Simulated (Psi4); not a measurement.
# SnF4 (SMILES [F][Sn]([F])([F])[F]) at CCSD/def2-SVP (core potential)

Aim: the vertical singlet–triplet gap of SnF4 at CCSD/def2-SVP (core potential), from 2 runs. 

The calculation is run with Psi4 1.11.

4 further runs of the same task are left out: 4 that didn't finish.

## Step 1: The molecule

SnF4 has 5 atoms, charge 0, and is taken as a singlet. SMILES: `[F][Sn]([F])([F])[F]`. The coordinates come from a PBE0-D4/def2-TZVP relaxation.

Bond lengths: F1–Sn2 1.876 Å, Sn2–F3 1.876 Å, Sn2–F4 1.876 Å, Sn2–F5 1.876 Å. Angles: F1–Sn2–F3 109.5°, F1–Sn2–F4 109.5°, F1–Sn2–F5 109.5°, F3–Sn2–F4 109.5°, F3–Sn2–F5 109.5°, F4–Sn2–F5 109.5°.

## Step 2: A single-point energy at CCSD/def2-SVP (core potential)

calc.py

```python
import psi4

psi4.set_memory(2200000000)
psi4.set_num_threads(1)
psi4.set_output_file('output.dat', False)

mol = psi4.geometry("""
F      0.24623131    -1.64670734     3.13070927
Sn     0.01870829    -0.02777897    -0.01568473
F     -2.42905396     2.53223301     0.14758761
F     -0.90253320    -2.38823588    -2.49595027
F      3.16056694     1.39121637    -0.84508552
units bohr
symmetry c1
no_reorient
no_com
""")

psi4.set_options({
    'basis': 'def2-SVP',
    'reference': 'rhf',
    'puream': True,
    'e_convergence': 1e-09,
    'd_convergence': 1e-08,
    'scf_type': 'pk',
    'num_frozen_docc': 8,
})

energy_value, wavefunction = psi4.energy("ccsd", molecule=mol, return_wfn=True)
print('E =', round(energy_value, 9))
for k, v in sorted(psi4.core.scalar_variables().items()):
    print(f'{k:45s} {v:18.10f}')
```

Run with:

```console
$ python calc.py
```

output.dat:

```text
[...]
    !!!  WARNING: ECP capability is in beta. Please check occupations closely.  !!!
[...]
  Running in c1 symmetry.
[...]
  Nuclear repulsion =  307.301543268567912
[...]
  Multiplicity = 1
[...]
  Nalpha       = 29
  Nbeta        = 29
[...]
    Number of basis functions: 82
[...]
   @RHF iter   1:  -610.67848043286983   -2.75461e+00   8.40696e-03 ADIIS/DIIS
[...]
   @RHF iter  11:  -610.85775114810053   -2.95586e-12   4.11696e-09 DIIS
[...]
    Orbital Energies [Eh]
    ---------------------
    Doubly Occupied:
       1A    -26.309137     2A    -26.309121     3A    -26.309117
       4A    -26.309112     5A     -6.009990     6A     -4.203187
       7A     -4.203187     8A     -4.203183     9A     -1.592964
      10A     -1.592951    11A     -1.592936    12A     -1.574636
      13A     -1.469296    14A     -1.469290    15A     -1.437446
      16A     -1.437427    17A     -1.437425    18A     -0.789814
      19A     -0.705470    20A     -0.705455    21A     -0.705453
      22A     -0.674457    23A     -0.674447    24A     -0.662570
      25A     -0.662566    26A     -0.662558    27A     -0.650366
      28A     -0.650353    29A     -0.650348
[...]
  @RHF Final Energy:  -610.85775114810053
   => Energetics <=
    Nuclear Repulsion Energy =            307.3015432685679116
    One-Electron Energy =               -1545.0100660245898325
    Two-Electron Energy =                 626.8507716079213878
    Total Energy =                       -610.8577511481005331
[...]
 Multipole Moments:
 ------------------------------------------------------------------------------------
     Multipole            Electronic (a.u.)      Nuclear  (a.u.)        Total (a.u.)
 ------------------------------------------------------------------------------------
 L = 1.  Multiply by 2.5417464519 to convert [e a0] to [Debye]
 Dipole X            :         -1.0887378            1.0884822           -0.0002556
 Dipole Y            :          1.6148237           -1.6145819            0.0002418
 Dipole Z            :          0.9097108           -0.9097142           -0.0000034
 Magnitude           :                                                    0.0003518
[...]
      * MP2 total energy                      = -611.716324249967784
[...]
      * CCSD total energy                     = -611.718165915761574
```

The script printed:

```text
E = -611.718165916
CC D1 DIAGNOSTIC                                    0.0458533747
CC D2 DIAGNOSTIC                                    0.1471690601
CC NEW D1 DIAGNOSTIC                                0.0458533747
CC T1 DIAGNOSTIC                                    0.0131624035
CCSD CORRELATION ENERGY                            -0.8604147677
CCSD DOUBLES ENERGY                                -0.8604147677
CCSD ITERATIONS                                    16.0000000000
CCSD OPPOSITE-SPIN CORRELATION ENERGY              -0.6491096330
CCSD SAME-SPIN CORRELATION ENERGY                  -0.2113051347
CCSD SINGLES ENERGY                                 0.0000000000
CCSD TOTAL ENERGY                                -611.7181659158
CURRENT CORRELATION ENERGY                         -0.8604147677
CURRENT ENERGY                                   -611.7181659158
CURRENT REFERENCE ENERGY                         -610.8577511481
DD SOLVATION ENERGY                                 0.0000000000
HF KINETIC ENERGY                                 480.2248167846
HF POTENTIAL ENERGY                             -1091.0825679327
HF TOTAL ENERGY                                  -610.8577511481
HF VIRIAL RATIO                                     2.2720245389
MP2 CORRELATION ENERGY                             -0.8585731019
MP2 DOUBLES ENERGY                                 -0.8585731019
MP2 OPPOSITE-SPIN CORRELATION ENERGY               -0.6169077451
MP2 SAME-SPIN CORRELATION ENERGY                   -0.2416653568
MP2 SINGLES ENERGY                                 -0.0000000000
MP2 TOTAL ENERGY                                 -611.7163242500
NUCLEAR REPULSION ENERGY                          307.3015432686
ONE-ELECTRON ENERGY                             -1545.0100660246
PCM POLARIZATION ENERGY                             0.0000000000
PE ENERGY                                           0.0000000000
SCF ITERATION ENERGY                             -610.8577511481
SCF ITERATIONS                                     11.0000000000
SCF TOTAL ENERGY                                 -610.8577511481
TWO-ELECTRON ENERGY                               626.8507716079
```

Run time: 19 s. Hardware: 1 thread of Intel Xeon 6975P-C (Granite Rapids), shared host; peak memory 0.48 GiB.

## Step 3: The triplet

input.inp

```
memory 2200 mb

molecule m {
  0 3
  F
  Sn 1 1.876341
  F 2 1.876294 1 109.4565
  F 2 1.876316 3 109.4814 1 120.00498
  F 2 1.876359 3 109.48346 1 -120.00533
  symmetry c1
}

set reference uhf
set puream true
set e_convergence 1e-09
set d_convergence 1e-08
set scf_type pk
set num_frozen_docc 8
set maxiter 100

e_tot = energy('ccsd/def2-SVP')
```

Run with:

```console
$ psi4 input.inp input.out -n 1
```

input.out:

```text
[...]
    !!!  WARNING: ECP capability is in beta. Please check occupations closely.  !!!
[...]
  Running in c1 symmetry.
[...]
  Nuclear repulsion =  307.301561995961947
[...]
  Multiplicity = 3
[...]
  Nalpha       = 30
  Nbeta        = 28
[...]
    Number of basis functions: 82
[...]
   @UHF iter   1:  -610.38305239074759   -2.44812e+00   8.75346e-03 DIIS/ADIIS
[...]
   @UHF iter  21:  -610.60407024672031   -1.93268e-12   9.96802e-09 DIIS
[...]
   @S^2 Observed:                2.011920141E+00
[...]
    Orbital Energies [Eh]
    ---------------------
    Alpha Occupied:
       1A    -26.602126     2A    -26.254177     3A    -26.251101
       4A    -26.250503     5A     -5.948367     6A     -4.143757
       7A     -4.133800     8A     -4.133103     9A     -1.887472
      10A     -1.546881    11A     -1.544793    12A     -1.536535
      13A     -1.408028    14A     -1.407887    15A     -1.407007
      16A     -1.376978    17A     -1.376215    18A     -1.049568
      19A     -0.991033    20A     -0.939591    21A     -0.736519
      22A     -0.666841    23A     -0.664661    24A     -0.636247
      25A     -0.622627    26A     -0.622301    27A     -0.610764
      28A     -0.610306    29A     -0.609034    30A     -0.296619
    Alpha Virtual:
[...]
  @UHF Final Energy:  -610.60407024672031
   => Energetics <=
    Nuclear Repulsion Energy =            307.3015619959619471
    One-Electron Energy =               -1545.3910200965747208
    Two-Electron Energy =                 627.4853878538924619
    Total Energy =                       -610.6040702467203118
  UHF NO Occupations:
  HONO-2 :   28  A 1.9979453
  HONO-1 :   29  A 1.0000000
[...]
 Multipole Moments:
 ------------------------------------------------------------------------------------
     Multipole            Electronic (a.u.)      Nuclear  (a.u.)        Total (a.u.)
 ------------------------------------------------------------------------------------
 L = 1.  Multiply by 2.5417464519 to convert [e a0] to [Debye]
 Dipole X            :         -0.0107631            0.0000652           -0.0106979
 Dipole Y            :          0.0066490            0.0016750            0.0083240
 Dipole Z            :         -1.9332541           -0.0006639           -1.9339180
 Magnitude           :                                                    1.9339655
[...]
      * MP2 total energy                      = -611.407871734016112
[...]
      * CCSD total energy                     = -611.424259050982073
[...]
```

Wall time 3.1 min (1 thread of Intel Xeon 6975P-C (Granite Rapids), shared host); peak memory 0.54 GiB.

## Step 4: What came out

Level: CCSD/def2-SVP (core potential), 8 core orbitals frozen.

| quantity | value |
| --- | --- |
| singlet: total energy | -611.71817 Eh |
| singlet: HOMO energy (Hartree–Fock orbitals) | -17.70 eV |
| singlet: LUMO energy (Hartree–Fock orbitals) | 0.42 eV |
| singlet: HOMO–LUMO gap (Hartree–Fock orbitals) | 18.11 eV |
| singlet: correlation energy (8 core orbitals frozen) | -860.4 mEh |
| singlet: T1 diagnostic | 0.013 |
| triplet: total energy | -611.42426 Eh |
| triplet: HOMO energy (Hartree–Fock orbitals) (highest over α and β) | -8.07 eV |
| triplet: LUMO energy (Hartree–Fock orbitals) (lowest over α and β) | -3.69 eV |
| triplet: correlation energy (8 core orbitals frozen) | -820.2 mEh |
| triplet: ⟨S²⟩ of the reference determinant | 2.012 |
| triplet: T1 diagnostic | 0.033 |
| vertical energy of the triplet above the singlet | 7.998 eV |

At this shape the triplet lies 8.00 eV (184 kcal/mol) above the singlet.
